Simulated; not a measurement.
# SiH8N2F6: relaxing cell and atoms

The task, for SiH8N2F6: one run (relaxing cell and atoms).

Computed with an electronic-structure code (DFT PBE, scalar-relativistic, plane waves, PAW, unless a step's input says otherwise).

**1. The starting structure**

It takes space group Fm-3m (No. 225, cubic). Conventional cell: a = 8.400 Å, b = 8.400 Å, c = 8.400 Å, α = 90.00°, β = 90.00°, γ = 90.00°. Si (site symmetry m-3m) has 6 F at 1.69 Å as nearest neighbours. Around F (site symmetry 4mm) lie 1 Si at 1.69 Å. Around N (site symmetry -43m) lie 4 H at 1.03 Å. H (site symmetry 3m) has 1 N at 1.03 Å as nearest neighbours.

Structure file:

```xyz
17
Lattice="0.0000 4.2000 4.2000 4.2000 0.0000 4.2000 4.2000 4.2000 0.0000" Properties=species:S:1:pos:R:3 pbc="T T T"
Si    0.0000    0.0000    0.0000
F     1.6926    4.2000    4.2000
F     6.7074    4.2000    4.2000
F     4.2000    1.6926    4.2000
F     4.2000    6.7074    4.2000
F     4.2000    4.2000    1.6926
F     4.2000    4.2000    6.7074
N     2.1000    2.1000    2.1000
N     6.3000    6.3000    6.3000
H     1.5053    1.5053    1.5053
H     6.8947    6.8947    6.8947
H     1.5053    2.6947    2.6947
H     6.8947    5.7053    5.7053
H     2.6947    1.5053    2.6947
H     5.7053    6.8947    5.7053
H     2.6947    2.6947    1.5053
H     5.7053    5.7053    6.8947
```

**2. Relaxing cell and atoms: SiH8N2F6, no spin**

File input.yaml:

```yaml
crystal:
  lattice:
    - [0.0, 4.2, 4.2]
    - [4.2, 0.0, 4.2]
    - [4.2, 4.2, 0.0]
  atoms:
    - { symbol: Si, position: [0.0, 0.0, 0.0] }
    - { symbol: F, position: [0.7985, 0.2015, 0.2015] }
    - { symbol: F, position: [0.2015, 0.7985, 0.7985] }
    - { symbol: F, position: [0.2015, 0.7985, 0.2015] }
    - { symbol: F, position: [0.7985, 0.2015, 0.7985] }
    - { symbol: F, position: [0.2015, 0.2015, 0.7985] }
    - { symbol: F, position: [0.7985, 0.7985, 0.2015] }
    - { symbol: "N", position: [0.25, 0.25, 0.25] }
    - { symbol: "N", position: [0.75, 0.75, 0.75] }
    - { symbol: H, position: [0.1792, 0.1792, 0.1792] }
    - { symbol: H, position: [0.8208, 0.8208, 0.8208] }
    - { symbol: H, position: [0.4624, 0.1792, 0.1792] }
    - { symbol: H, position: [0.5376, 0.8208, 0.8208] }
    - { symbol: H, position: [0.1792, 0.4624, 0.1792] }
    - { symbol: H, position: [0.8208, 0.5376, 0.8208] }
    - { symbol: H, position: [0.1792, 0.1792, 0.4624] }
    - { symbol: H, position: [0.8208, 0.8208, 0.5376] }
scf:
  occupations: { method: fixed }
output:
  forces: true
  stress: true
  eigenvalues: true
  write_density: true
  write_potential: true
  elf: true
  volumetric_format: npy
kpoints:
  mp_grid: { grid: [6, 6, 6] }
hamiltonian:
  xc: pbe
relax:
  f_tol: 0.01
  cell: { stress_tol: 0.1 }
```

Command:

```bash
$ dft run input.yaml --threads 4 --pin off --max-ram 6144MiB --backend cpu --events-out ev --progress --plain --runs-dir out
```

Output:

```text
Warning: RAYON_NUM_THREADS=4 ignored (pool sized by the plan → 4); use --threads N
Engine: dft, x86_64-unknown-linux-gnu
Pseudopotentials: kind: paw
Pseudopotential: Si, paw, valence charge 4, recommended cutoff 420 eV (normal), Si.paw
Pseudopotential: F, paw, valence charge 7, recommended cutoff 420 eV (normal), F.paw
Pseudopotential: N, paw, valence charge 5, recommended cutoff 420 eV (normal), N.paw
Pseudopotential: H, paw, valence charge 1, recommended cutoff 420 eV (normal), H.paw
Functional definition: PBE
  parameter kappa = 0.804
  parameter beta = 0.06672455060314922
  exchange = pbe_x(kappa = kappa, mu = beta*pi^2/3)
  correlation = pbe_c(beta = beta)
Crystal: 17 atoms, lattice volume = 148.176 Å³
Basis set: ecut = 420 eV, 2891 PW (Γ), exchange–correlation on 80×80×80 points (8 copies of the dense FFT grid, shifted against one another)
Bands: 49, of which v1, the nominal top of the filled ones, is band 32 counted from 1 (31 counted from 0)
Symmetry: 48 space group operations
Space group: Fm-3m (ITA 225), of the structure as read, at distance tolerance 5.3e-5 Å
k-points: 16 of 216
Non-local potential: Si, projectors of the file, l = 0: 2, l = 1: 2, l = 2: 2
Non-local potential: F, projectors of the file, l = 0: 2, l = 1: 2, l = 2: 1
Non-local potential: N, projectors of the file, l = 0: 2, l = 1: 2, l = 2: 1
Non-local potential: H, projectors of the file, l = 0: 2, l = 1: 1
PAW form: soft (Blöchl's): semilocal exchange-correlation on the pseudo side does not see the compensation charge
PAW one-centre angular grid: Si, 110 points (default); XC on 64 Gauss nodes
PAW one-centre angular grid: F, 110 points (default); XC on 64 Gauss nodes
PAW one-centre angular grid: N, 110 points (default); XC on 64 Gauss nodes
PAW one-centre angular grid: H, 110 points (default); XC on 64 Gauss nodes
Initial density: superposition of atomic densities (neutral atoms: chi_scale 0, normalization atom), corrected by the library's trained network
Initial wavefunctions: pseudopotential atomic-orbital guess
Functional: x = pbe(κ = 0.804, μ = 0.2195149727645171), c = pbe(β = 0.06672455060314922)
SCF iter   1: F=—  HF=-6391.333698 eV  |F-HF|=—  |Δ(HF+E_count)|=         —  Δρ=2.99e-3  dr2=6.58e-3  ethr=1.77e-3  ⟨swp⟩=4.7  Hψ=3056  notcnv=0  defer=229
preconditioner: auto → Resta (q_TF=auto, 2.372 Å⁻¹)  ε∞=2.6  [insulator: Δε(μ)=7.314 eV  Ē_g=19.581 eV  n_scr=26 (ndim 8)  ℏωp=24.4 eV  f_vac=0.218  ε∞_Penn≈2.6]
SCF iter   2: F=—  HF=-6391.331954 eV  |F-HF|=—  |Δ(HF+E_count)|=   1.74e-3  Δρ=1.28e-3  dr2=1.05e-3  ethr=1.03e-5  ⟨swp⟩=2.3  Hψ=1464  notcnv=0  defer=238
SCF iter   3: F=—  HF=-6391.331138 eV  |F-HF|=—  |Δ(HF+E_count)|=   8.16e-4  Δρ=5.74e-4  dr2=2.50e-4  ethr=1.64e-6  ⟨swp⟩=2.4  Hψ=1001  notcnv=0  defer=238
SCF iter   4: F=—  HF=-6391.331192 eV  |F-HF|=—  |Δ(HF+E_count)|=   5.39e-5  Δρ=1.56e-4  dr2=2.27e-5  ethr=3.91e-7  ⟨swp⟩=2.0  Hψ=1006  notcnv=0  defer=238
SCF iter   5: F=—  HF=-6391.331307 eV  |F-HF|=—  |Δ(HF+E_count)|=   1.15e-4  Δρ=5.87e-5  dr2=3.23e-6  ethr=3.55e-8  ⟨swp⟩=2.1  Hψ=1092  notcnv=0  defer=203
SCF iter   6: F=—  HF=-6391.331307 eV  |F-HF|=—  |Δ(HF+E_count)|=   5.24e-7  Δρ=9.77e-6  dr2=1.32e-7  ethr=5.04e-9  ⟨swp⟩=2.1  Hψ=1009  notcnv=0  defer=204
SCF iter   7: F=-6391.331307 eV  HF=-6391.331307 eV  |F-HF|=4.89e-9  |Δ(HF+E_count)|=   1.54e-7  Δρ=2.07e-6  dr2=6.88e-9  ethr=1.56e-10  ⟨swp⟩=18.6  Hψ=6977  notcnv=0
SCF 1 converged in 7 iterations: F = -6391.331307 eV  dr2 = 6.88e-9
relax step   1: F+E_penalty+E_count = -6391.33130735 eV  Δ(F+E_penalty+E_count) = +0.000e0 eV  max|allowed force component| = 4.607e-1 eV/Å  Δτ_max = 0.0000 Å  P = +4.644 GPa  Ω = 148.176 Å³  (7 SCF iters, dr2 threshold 1.00e-7 eV, accepted)
[... from here on, the SCF cycles and remarks between the steps are left out ...]
relax step   2: F+E_penalty+E_count = -6391.33334725 eV  Δ(F+E_penalty+E_count) = -2.040e-3 eV  max|allowed force component| = 4.993e-1 eV/Å  Δτ_max = 0.0753 Å  P = +0.015 GPa  Ω = 170.915 Å³  energy of the carried Pulay correction = -9.992e-2 eV  (7 SCF iters, dr2 threshold 1.70e-6 eV, accepted)
relax step   3: F+E_penalty+E_count = -6391.43666749 eV  Δ(F+E_penalty+E_count) = -1.033e-1 eV  max|allowed force component| = 3.221e-1 eV/Å  Δτ_max = 0.0329 Å  P = +1.053 GPa  Ω = 162.198 Å³  energy of the carried Pulay correction = -6.334e-2 eV  (6 SCF iters, dr2 threshold 1.70e-6 eV, accepted)
relax step   4: F+E_penalty+E_count = -6391.44273611 eV  Δ(F+E_penalty+E_count) = -6.069e-3 eV  max|allowed force component| = 1.131e-1 eV/Å  Δτ_max = 0.0152 Å  P = +0.196 GPa  Ω = 162.241 Å³  energy of the carried Pulay correction = -6.353e-2 eV  (5 SCF iters, dr2 threshold 1.70e-6 eV, accepted)
relax step   5: F+E_penalty+E_count = -6391.44672143 eV  Δ(F+E_penalty+E_count) = -3.985e-3 eV  max|allowed force component| = 5.021e-3 eV/Å  Δτ_max = 0.0046 Å  P = -0.035 GPa  Ω = 162.485 Å³  energy of the carried Pulay correction = -6.458e-2 eV  (5 SCF iters, dr2 threshold 7.99e-7 eV, accepted)
relax step   6: F+E_penalty+E_count = -6391.55635218 eV  Δ(F+E_penalty+E_count) = -1.096e-1 eV  max|allowed force component| = 8.869e-3 eV/Å  Δτ_max = 0.0000 Å  P = +1.082 GPa  Ω = 162.485 Å³  stress off target by 1.08e0 GPa  SCF on the basis re-selected at this cell (its energy is not comparable with the rows above)  (6 SCF iters)
relax step   7: F+E_penalty+E_count = -6391.55563094 eV  Δ(F+E_penalty+E_count) = +7.212e-4 eV  max|allowed force component| = 3.922e-3 eV/Å  Δτ_max = 0.0145 Å  P = +0.453 GPa  Ω = 167.143 Å³  energy of the carried Pulay correction = -2.304e-2 eV  (6 SCF iters, dr2 threshold 1.70e-6 eV, accepted)
relax step   8: F+E_penalty+E_count = -6391.54066584 eV  Δ(F+E_penalty+E_count) = +1.497e-2 eV  max|allowed force component| = 3.466e-3 eV/Å  Δτ_max = 0.0104 Å  P = +0.037 GPa  Ω = 170.560 Å³  energy of the carried Pulay correction = -4.298e-2 eV  (6 SCF iters, dr2 threshold 5.13e-7 eV, accepted)
relax step   9: F+E_penalty+E_count = -6391.58672943 eV  Δ(F+E_penalty+E_count) = -4.606e-2 eV  max|allowed force component| = 8.434e-3 eV/Å  Δτ_max = 0.0000 Å  P = +0.174 GPa  Ω = 170.560 Å³  stress off target by 1.74e-1 GPa  SCF on the basis re-selected at this cell (its energy is not comparable with the rows above)  (6 SCF iters)
relax step  10: F+E_penalty+E_count = -6391.58204200 eV  Δ(F+E_penalty+E_count) = +4.687e-3 eV  max|allowed force component| = 8.865e-4 eV/Å  Δτ_max = 0.0034 Å  P = +0.022 GPa  Ω = 171.784 Å³  energy of the carried Pulay correction = -5.338e-3 eV  (6 SCF iters, dr2 threshold 7.53e-8 eV, accepted)
relax step  11: F+E_penalty+E_count = -6391.58767782 eV  Δ(F+E_penalty+E_count) = -5.636e-3 eV  max|allowed force component| = 1.450e-3 eV/Å  Δτ_max = 0.0000 Å  P = +0.033 GPa  Ω = 171.784 Å³  stress off target by 3.31e-2 GPa  SCF on the basis re-selected at this cell (its energy is not comparable with the rows above)  (5 SCF iters)
basis re-selected at this cell: Δ(F+E_penalty+E_count) = -5.636e-3 eV, ΔP = +0.011 GPa vs the last step (what re-selecting the basis moved, of the pressure what is left beyond the Pulay correction that the steps carried, after the strain that the cell walked since its last selection, with what the two solves' SCF thresholds leave and, on support functions, any second-order correction that the steps lacked; it is no measure of the basis error at this ecutwfc). This SCF's stress stands 3.31e-2 GPa from its target on what of the cell is left free (relax.cell.stress_tol is 1.00e-1 GPa) and its largest allowed force component is 1.45e-3 eV/Å (relax.f_tol is 1.00e-2 eV/Å): within both
WARN: The input density's exchange-correlation potential varies sharply where the density is thin. Do not read a vacuum level from v_tot or v_xc, or from such a field of the output density. On a cell that repeats whose density bears no net charge and no dipole along the vacuum's axis use v_es (v_loc + v_h of the components); under efield.dipole_correction with no amplitude use v_es + v_field, which holds any external_charges[].barrier, or the levels of the report's work_function block, which leave it out; under a non-zero efield.amplitude the vacuum is tilted and has no level; on a cell that repeats and bears such a dipole with no correction it is tilted too, and efield.dipole_correction with no amplitude gives each side of its ramp a level where efield: is served; in a cell that repeats whose density bears a net charge (total_charge, or a fill off its count) it is curved and has none; of a slab under crystal.periodic whose density bears no net charge use v_es, which has a level on each side, short of where the two are joined; of another it falls or rises all the way out and has none; of a slab beside external_charges read slab_vacuum_level instead, which it has where they leave it neutral. The grid or the basis barely resolves most such structure, and the values can differ between equally converged runs; as a rule a tighter scf.convergence.dr2_threshold does not remove it. Where the density itself ripples (under the LDA too) a higher basis.ecutwfc lessens it. The files hold the spikes' plane waves up to the density's cutoff. Files: v_tot and the like, and their columns of v_z.tsv (output.write_potential); v_xc and the like, and their columns of v_comp_z.tsv (output.write_potential_components); where files of the output density stand in their place, no point of their own thin density is over the threshold below, and this is of outcome.potential() and, of a run that writes arrays (npy), the arrays of these names. Measured: with its Gaussian average of σ = 0.25 Å subtracted twice, the exchange-correlation potential is over 0.1 eV at 62 of the grid points where the equally averaged density (valence and model cores) is under 1e-3 e/Å³, and 1.43 eV at the most among them, at an averaged density of 8.2e-4 e/Å³. See output.write_potential in the manual, Limitations
SCF converged after 5 iterations
Free energy (F): -6391.587678 eV
Harris-Foulkes:  -6391.587678 eV  (|F-HF|=8.00e-11)
Internal energy: -6391.587678 eV  (E = F + TS)
E sigma→0 (E₀):  -6391.587678 eV
Fermi energy:    -1.960522 eV
--- Per-component energies (eV) ---
  E_band       = -566.728694
  E_kinetic    = 1663.947007
  E_local      = -5931.927934  (includes V_loc(G=0)·N_el)
  E_nonlocal   = 566.324605
  E_hartree    = 2243.045498
  E_xc         = -725.453734
  E_vxc        = -905.319902  (∫ρ·V_xc dr)
  E_paw        = -1977.610810  (= ΣΔE_a)
  E_vpaw       = -445.846572  (= ΣTr[D̂ρ^β])
  E_aug_tail   = 0.002795  (compensation charges beyond the density's cutoff)
  E_ewald      = -2229.915105
  E_smearing   = -0.000000  (= −TS)
  E_closure    = 0.000000  (closes the sum)
  Σ components = -6391.587678   (vs F -6391.587678, Δ=0.00e0)
--- Forces (eV/Å), atoms counted from 1 ---
  atom   1  Si     0.00000000    -0.00000000    -0.00000000
  atom   2  F      0.00144970    -0.00000000     0.00000000
  atom   3  F     -0.00144970     0.00000000    -0.00000000
  atom   4  F      0.00000000     0.00144970     0.00000000
  atom   5  F     -0.00000000    -0.00144970    -0.00000000
  atom   6  F      0.00000000    -0.00000000     0.00144970
  atom   7  F     -0.00000000     0.00000000    -0.00144970
  atom   8  N     -0.00000000    -0.00000000    -0.00000000
  atom   9  N      0.00000000     0.00000000     0.00000000
  atom  10  H     -0.00001420    -0.00001420    -0.00001420
  atom  11  H      0.00001420     0.00001420     0.00001420
  atom  12  H     -0.00001420     0.00001420     0.00001420
  atom  13  H      0.00001420    -0.00001420    -0.00001420
  atom  14  H      0.00001420    -0.00001420     0.00001420
  atom  15  H     -0.00001420     0.00001420    -0.00001420
  atom  16  H      0.00001420     0.00001420    -0.00001420
  atom  17  H     -0.00001420    -0.00001420     0.00001420
  max |Σ_I F_I| component: 1.09e-17 eV/Å
--- Stress (GPa, compression-positive) ---
        0.033144      -0.000000      -0.000000
       -0.000000       0.033144       0.000000
       -0.000000       0.000000       0.033144
  P = ⅓ Tr σ = 0.0331 GPa (0.331 kbar)
--- Band table (eV; the first three rows and the last of 16) ---
  k-point 0: bands = ["-23.5490", "-22.3348", "-22.3348", "-22.3348", "-21.8293", "-21.8293", "-18.1998", "-18.1855", "-7.8071", "-7.8071", "-7.8071", "-7.6544", "-7.6399", "-7.6399", "-7.6399", "-5.4577", "-5.4577", "-5.4577", "-4.1426", "-4.1426", "-4.1426", "-3.5873", "-3.5873", "-2.7689", "-2.7689", "-2.7689", "-2.6509", "-2.6509", "-2.6509", "-1.9605", "-1.9605", "-1.9605", "4.6436", "8.3514", "8.3514", "8.3514", "8.6239", "9.3841", "9.7724", "9.7724", "9.8707", "9.8707", "9.8707", "10.8032", "10.8032", "10.8032", "10.9396", "11.9289", "11.9289"]
[... 3 lines left out ...]
--- Relaxed structure (8 steps of the walk, 8 accepted, 3 SCFs on fresh bases) ---
  F+E_penalty+E_count = -6391.58767782 eV   max|allowed force component| = 1.450e-3 eV/Å   (the final SCF, on the basis selected at the relaxed cell)
  cell:  # Å, volume = 171.7841 Å³
    - [-8.976612492509136e-34, 4.412157064308739, 4.412157064308739]
    - [4.412157064308739, -1.977690985828748e-34, 4.412157064308739]
    - [4.412157064308739, 4.412157064308739, -5.739508663421307e-34]
  atoms:
    - { symbol: Si, position: [4.4339920779519235e-19, 5.253976914285492e-19, -3.1888299190749935e-19] }
    - { symbol: F, position: [0.805656815042112, 0.19434318495788805, 0.19434318495788805] }
    - { symbol: F, position: [0.19434318495788805, 0.805656815042112, 0.805656815042112] }
    - { symbol: F, position: [0.19434318495788805, 0.805656815042112, 0.19434318495788805] }
    - { symbol: F, position: [0.805656815042112, 0.19434318495788805, 0.805656815042112] }
    - { symbol: F, position: [0.19434318495788805, 0.19434318495788805, 0.805656815042112] }
    - { symbol: F, position: [0.805656815042112, 0.805656815042112, 0.19434318495788805] }
    - { symbol: N, position: [0.25, 0.25, 0.25] }
    - { symbol: N, position: [0.7500000000000001, 0.7500000000000001, 0.7500000000000001] }
    - { symbol: H, position: [0.18258495920216417, 0.18258495920216417, 0.18258495920216417] }
    - { symbol: H, position: [0.817415040797836, 0.817415040797836, 0.817415040797836] }
    - { symbol: H, position: [0.4522451223935075, 0.18258495920216417, 0.18258495920216417] }
    - { symbol: H, position: [0.5477548776064922, 0.817415040797836, 0.8174150407978359] }
    - { symbol: H, position: [0.18258495920216417, 0.4522451223935075, 0.18258495920216417] }
    - { symbol: H, position: [0.817415040797836, 0.5477548776064922, 0.8174150407978359] }
    - { symbol: H, position: [0.18258495920216417, 0.18258495920216417, 0.4522451223935075] }
    - { symbol: H, position: [0.817415040797836, 0.817415040797836, 0.5477548776064922] }
```

Wall time 14 s (4 threads of Intel Xeon 6975P-C (Granite Rapids), shared host); peak memory 0.64 GiB.

Step by step:

| step | energy from step 1 (eV/cell) | largest force component (eV/Å) | pressure (GPa) | volume (Å³) |
| --- | --- | --- | --- | --- |
| 1 | 0.0000 | 0.4607 | 4.64 | 148.18 |
| 2 | -0.0020 | 0.4993 | 0.01 | 170.91 |
| 3 | -0.1054 | 0.3221 | 1.05 | 162.20 |
| 4 | -0.1114 | 0.1131 | 0.20 | 162.24 |
| 5 | -0.1154 | 0.0050 | -0.03 | 162.49 |
| 6 | -0.2250 | 0.0089 | 1.08 | 162.49 |
| 7 | -0.2243 | 0.0039 | 0.45 | 167.14 |
| 8 | -0.2094 | 0.0035 | 0.04 | 170.56 |
| 9 | -0.2554 | 0.0084 | 0.17 | 170.56 |
| 10 | -0.2507 | 0.0009 | 0.02 | 171.78 |
| 11 | -0.2564 | 0.0014 | 0.03 | 171.78 |

Step 1 is the start. Steps 6, 9, 11 each repeat the geometry before them on a plane-wave basis chosen anew, so the energy can jump there without any move. The walk judges its steps with a correction for the finite basis (Pulay term) that this column leaves out, so accepted steps can climb here and lower ones be refused.

|  | before | after | change |
| --- | --- | --- | --- |
| a (Å) | 5.940 | 6.240 | +5.1 % |
| b (Å) | 5.940 | 6.240 | +5.1 % |
| c (Å) | 5.940 | 6.240 | +5.1 % |
| volume (Å³/atom) | 8.72 | 10.10 | +15.9 % |
| shortest distance (Å) | 1.030 | 1.030 | 0.0 % |
| space group (0.01 Å) | Fm-3m | Fm-3m | same |


The run keeps the 48 symmetry operations of the start, so it could not have lowered the symmetry.

Density in a lattice plane of the grid's cell (edges 6.24 and 6.24 Å, at 0.183 of the third edge), which holds F and H.

Ten even steps from ' ' (0.00 e/Å³) to '@' (12.26 e/Å³):
```
                                                
    ..::::..                      ..::::..      
    ..==##**::                    ::**%%++::    
      --##@@**::                  ..==@@@@==..  
        --++++::                    ..==**==..  
          ......                        ......  
                                                
                                                
                                                
                                                
        ....                                    
        ......                                  
        ........                                
        ....::::..                ..::..        
        ....::::::..              ::++**==..    
        ................          ..++@@@@==..  
          ..          ..            ..++##++..  
                                      ..::::..  
                                                
                                                
```
Columns run along the first of these edges and rows up along the second, over one cell in 24 and 20 even steps from the bottom left corner. Atoms in the plane (fractional): F at (0.81, 0.19), F at (0.81, 0.81), F at (0.19, 0.81), H at (0.18, 0.18), H at (0.45, 0.18), H at (0.18, 0.45).

ELF in the same plane.

Ten even steps from ' ' (0.00) to '@' (0.99):
```
::==******++--..            ..==******++==::....
--**######%%##++::          ::++##%%######**--..
..++####++**%%##++::        ::++##%%##++**##**::
..::**##++++##%%##++::      ..--**%%##++++####==
..  --########%%##**--        ..==**%%%%######**
::  ..--**##%%%%##**--..        ..==**##%%%%##**
::      ::++**##**++--..          ..--++**##**++
            ..------..                ..------::
    --++==::                                    
  ::##@@@@@@++..                                
  --##@@@@@@@@**::            ........          
  ::++%%@@@@@@%%++::        ..--======--..      
  ::==**##%%%%%%**++--      ::++**####**++--    
  ::**##%%##++**######==    ::++##%%%%%%##**--  
  ::##@@@@@@**++##@@@@@@++    ==##%%####%%%%**::
..  ++@@@@@@@@####@@@@@@@@--  ..**%%##++++####++
::  ..**@@@@@@%%##%%@@@@@@**..  ::**##****####**
::      ==%%@@%%**++##@@@@++..    ::++########**
..        ..------::--==--..        ..--++****==
....::--::                    ..::::......::--::
```
Columns run along the first of these edges and rows up along the second, over one cell in 24 and 20 even steps from the bottom left corner. Atoms in the plane (fractional): F at (0.81, 0.19), F at (0.81, 0.81), F at (0.19, 0.81), H at (0.18, 0.18), H at (0.45, 0.18), H at (0.18, 0.45).

Both are smooth fields of the valence electrons: close to the nuclei they are not physical.

The highest ELF values outside the cores: 1.00 at H; 0.83 in the shell around F, 0.6 Å from F.

**3. The runs side by side**

| step | volume (Å³/atom) | pressure (GPa) | energy (eV) | gap on the mesh (eV) | time |
| --- | --- | --- | --- | --- | --- |
| 2 | 10.10 | 0.0 | -6391.588 | 6.60 | 14 s |

| quantity | value |
| --- | --- |
| relaxed cell, step 2 (conventional) | a = 8.824 Å, b = 8.824 Å, c = 8.824 Å, α = 90.00°, β = 90.00°, γ = 90.00° |

The values hold for the settings typed; their convergence was not tested in this session.

The gaps are Kohn-Sham values of a semilocal functional, not quasiparticle or optical gaps. Such gaps usually fall short of the measured ones.
